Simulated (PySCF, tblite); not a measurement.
# C2H7GeNO: geometry, infrared bands, NMR shifts and spin-spin couplings

Aim: predict the infrared bands, NMR shifts and spin-spin couplings of C2H7GeNO (`C[C](=O)[GeH2][NH2]`).

Programs: tblite 0.8.0 and PySCF 2.14.0, with density-fitted response routines of our own. Each step states its level of theory. These are calculated values for one molecule in the gas phase, unless marked as measured. Atoms count from 0, in the outputs and in this text.

## 1. The molecule as given

12 atoms, charge 0, multiplicity 1; geometry from: force field or distance geometry start.

Bonds of the start (Å): C0–C1 1.47, C1–O2 1.24, C1–Ge3 1.92, Ge3–N4 1.83, C0–H5 1.10, C0–H6 1.13, C0–H7 1.12, Ge3–H8 1.59, Ge3–H9 1.53, N4–H10 1.06, N4–H11 1.04.

## 2. Geometry optimisation with GFN2-xTB

Job settings and geometry (Å):

```
{"job": {"kind": "relax", "xc": "GFN2-xTB", "basis": "xTB"}, "charge": 0, "multiplicity": 1}
C     -1.744800     0.411800     0.394700
C     -0.891900    -0.770800     0.230800
O     -1.429500    -1.875900     0.423700
Ge     0.969100    -0.628700    -0.217700
N      1.762500     0.950500     0.272700
H     -1.330600     1.187200     1.056000
H     -2.087300     0.853600    -0.587700
H     -2.688300     0.096700     0.907500
H      1.751300    -1.760800     0.569300
H      1.198000    -0.912800    -1.700400
H      1.716500     1.676900    -0.492000
H      2.776300     0.771600     0.411300
```

Launch:

```sh
> OMP_NUM_THREADS=1 python probes_run.py task.json out
```

This one command runs all jobs of the session in turn.

The program printed:

```text
step      E/eV     max force
  0    -454.87096    3.247
  1    -455.06029    3.215
  2    -455.15401    0.745
  3    -455.17672    0.503
  4    -455.20178    0.443
  5    -455.21518    0.438
  6    -455.22663    0.275
  7    -455.23102    0.251
  8    -455.23488    0.169
  9    -455.23875    0.209
 10    -455.24212    0.174
 11    -455.24424    0.106
 12    -455.24540    0.083
 13    -455.24632    0.083
 14    -455.24745    0.098
 15    -455.24887    0.123
 16    -455.25046    0.117
 17    -455.25190    0.123
 18    -455.25313    0.122
 19    -455.25451    0.112
 20    -455.25625    0.118
 21    -455.25803    0.123
 22    -455.25951    0.113
 23    -455.26083    0.090
 24    -455.26244    0.121
 25    -455.26481    0.152
 26    -455.26797    0.200
 27    -455.27089    0.157
 28    -455.27256    0.100
 29    -455.27363    0.115
 30    -455.27498    0.116
 31    -455.27662    0.154
 32    -455.27818    0.157
 33    -455.27937    0.115
 34    -455.28023    0.074
 35    -455.28093    0.118
 36    -455.28159    0.111
 37    -455.28200    0.055
 38    -455.28224    0.042
 39    -455.28244    0.047
 40    -455.28276    0.069
 41    -455.28305    0.065
 42    -455.28334    0.045
 43    -455.28356    0.040
 44    -455.28378    0.040
 45    -455.28402    0.044
 46    -455.28427    0.038
 47    -455.28448    0.040
 48    -455.28467    0.033
 49    -455.28487    0.039
 50    -455.28511    0.040
 51    -455.28535    0.043
 52    -455.28559    0.044
 53    -455.28584    0.044
 54    -455.28614    0.050
 55    -455.28644    0.043
 56    -455.28671    0.042
 57    -455.28696    0.053
 58    -455.28729    0.084
 59    -455.28772    0.085
 60    -455.28832    0.039
 61    -455.28847    0.036
 62    -455.28857    0.029
 63    -455.28866    0.024
 64    -455.28878    0.022
 65    -455.28888    0.020
 66    -455.28893    0.016
 67    -455.28896    0.014
 68    -455.28900    0.022
 69    -455.28907    0.035
 70    -455.28917    0.038
 71    -455.28928    0.028
 72    -455.28937    0.027
 73    -455.28944    0.027
 74    -455.28955    0.032
 75    -455.28969    0.037
 76    -455.28981    0.027
 77    -455.28987    0.019
 78    -455.28991    0.018
 79    -455.28998    0.029
 80    -455.29011    0.047
 81    -455.29034    0.058
 82    -455.29060    0.047
 83    -455.29078    0.032
 84    -455.29087    0.031
 85    -455.29100    0.033
 86    -455.29126    0.053
 87    -455.29176    0.118
 88    -455.29275    0.158
 89    -455.29406    0.147
 90    -455.29500    0.068
 91    -455.28690    0.434
 92    -455.29545    0.041
 93    -455.29562    0.050
 94    -455.29603    0.083
 95    -455.29623    0.060
 96    -455.29668    0.066
 97    -455.29728    0.160
 98    -455.29827    0.171
 99    -455.30071    0.137
100    -455.30137    0.126
101    -455.28767    0.978
102    -455.30328    0.169
103    -455.30410    0.101
104    -455.30667    0.204
105    -455.30819    0.190
106    -455.31020    0.245
107    -455.30600    0.789
108    -455.31342    0.136
109    -455.31522    0.065
110    -455.30604    0.987
111    -455.31701    0.125
112    -455.31823    0.098
113    -455.31194    0.956
114    -455.32023    0.077
115    -455.32152    0.100
116    -455.31697    0.906
117    -455.32384    0.091
118    -455.32518    0.126
119    -455.32044    0.927
120    -455.32775    0.102
121    -455.32906    0.137
122    -455.32455    0.911
123    -455.33150    0.072
124    -455.33250    0.117
125    -455.33285    0.335
126    -455.33405    0.094
127    -455.33433    0.096
128    -455.33475    0.073
129    -455.33493    0.067
130    -455.33524    0.044
131    -455.33552    0.048
132    -455.33585    0.043
133    -455.33608    0.043
134    -455.33625    0.052
135    -455.33640    0.058
136    -455.33662    0.059
137    -455.33682    0.032
138    -455.33699    0.038
139    -455.33712    0.037
140    -455.33723    0.036
141    -455.33731    0.029
142    -455.33736    0.013
143    -455.33739    0.017
144    -455.33740    0.012
145    -455.33741    0.013
146    -455.33742    0.011
147    -455.33742    0.008
```

Wall time 1 s (1 thread of Arm Neoverse N1, shared host); peak memory 0.18 GiB.

Step by step: (not every step is listed)

| step | energy from step 0 (eV) | largest force (eV/Å) |
| --- | --- | --- |
| 0 | 0.0000 | 3.2468 |
| 1 | -0.1893 | 3.2154 |
| 2 | -0.2831 | 0.7447 |
| 3 | -0.3058 | 0.5029 |
| 4 | -0.3308 | 0.4431 |
| 5 | -0.3442 | 0.4378 |
| 6 | -0.3557 | 0.2752 |
| 7 | -0.3601 | 0.2510 |
| 8 | -0.3639 | 0.1695 |
| 21 | -0.3871 | 0.1229 |
| 34 | -0.4093 | 0.0738 |
| 47 | -0.4135 | 0.0400 |
| 60 | -0.4174 | 0.0392 |
| 73 | -0.4185 | 0.0267 |
| 86 | -0.4203 | 0.0530 |
| 99 | -0.4297 | 0.1366 |
| 112 | -0.4473 | 0.0975 |
| 125 | -0.4619 | 0.3350 |
| 138 | -0.4660 | 0.0381 |
| 142 | -0.4664 | 0.0135 |
| 143 | -0.4664 | 0.0166 |
| 144 | -0.4664 | 0.0124 |
| 145 | -0.4664 | 0.0132 |
| 146 | -0.4665 | 0.0108 |
| 147 | -0.4665 | 0.0078 |

Distances of close pairs at the start and the end, largest changes first:

| bond | before (Å) | after (Å) | change (Å) |
| --- | --- | --- | --- |
| C1–Ge3 | 1.920 | 2.012 | +0.092 |
| Ge3–H8 | 1.585 | 1.509 | -0.076 |
| N4–H10 | 1.056 | 1.011 | -0.044 |
| C0–H6 | 1.130 | 1.089 | -0.041 |
| C1–O2 | 1.244 | 1.204 | -0.040 |
| C0–H7 | 1.119 | 1.088 | -0.031 |
| N4–H11 | 1.039 | 1.010 | -0.028 |
| C0–C1 | 1.467 | 1.495 | +0.028 |

The end geometry stands in the next job.

## 3. Vibrational analysis with GFN2-xTB

Job settings and geometry (Å):

```
{"job": {"kind": "ir", "xc": "GFN2-xTB", "basis": "xTB"}, "charge": 0, "multiplicity": 1}
C     -1.651865     0.307634     0.789053
C     -0.987029    -0.652802    -0.144640
O     -1.579010    -1.339170    -0.936888
Ge     1.020706    -0.720820    -0.039700
N      1.581568     0.986526    -0.350098
H     -1.413394     0.012974     1.810596
H     -1.222364     1.295385     0.625694
H     -2.730198     0.331682     0.646845
H      1.565354    -1.016935     1.336459
H      1.551640    -1.761396    -1.006690
H      1.296243     1.394659    -1.230469
H      2.569547     1.161577    -0.232031
```

The program printed:

```text
mode    cm-1     km/mol
  1      34.5      5.99
  2     116.6      0.54
  3     125.3      0.42
  4     191.5     12.22
  5     250.0     27.63
  6     315.5      8.99
  7     393.1     30.91
  8     468.1     44.17
  9     535.7    178.62
 10     565.2     46.81
 11     609.9     28.24
 12     648.4    217.57
 13     673.6     82.87
 14     792.9    307.95
 15     822.7     85.14
 16     952.9      4.64
 17     964.2      3.28
 18    1111.1     79.04
 19    1352.6     37.23
 20    1434.5     17.45
 21    1437.2     12.87
 22    1498.7     27.28
 23    1740.7    244.85
 24    1858.4    373.36
 25    1944.3    561.99
 26    3000.3      6.80
 27    3009.1      2.30
 28    3031.9     27.02
 29    3414.3      1.41
 30    3443.3      1.45
```

It took 0.39 s on 1 thread of Arm Neoverse N1, shared host; peak memory 0.18 GiB.

Which atoms move in the most intense modes:

| cm⁻¹ | km/mol | atoms |
| --- | --- | --- |
| 536 | 178.6 | N4 35 %, H10 22 %, H11 15 %, H9 12 % |
| 648 | 217.6 | H9 58 %, H8 22 % |
| 674 | 82.9 | H11 37 %, N4 29 %, H10 17 % |
| 793 | 307.9 | H9 29 %, H8 26 %, H10 19 %, H11 16 % |
| 823 | 85.1 | H8 42 %, H9 19 %, H10 19 %, H11 13 % |
| 1741 | 244.8 | C1 56 %, O2 37 % |
| 1858 | 373.4 | H9 79 %, H8 15 % |
| 1944 | 562.0 | H8 83 %, H9 15 % |

(Part 1 of 2 ends here.)
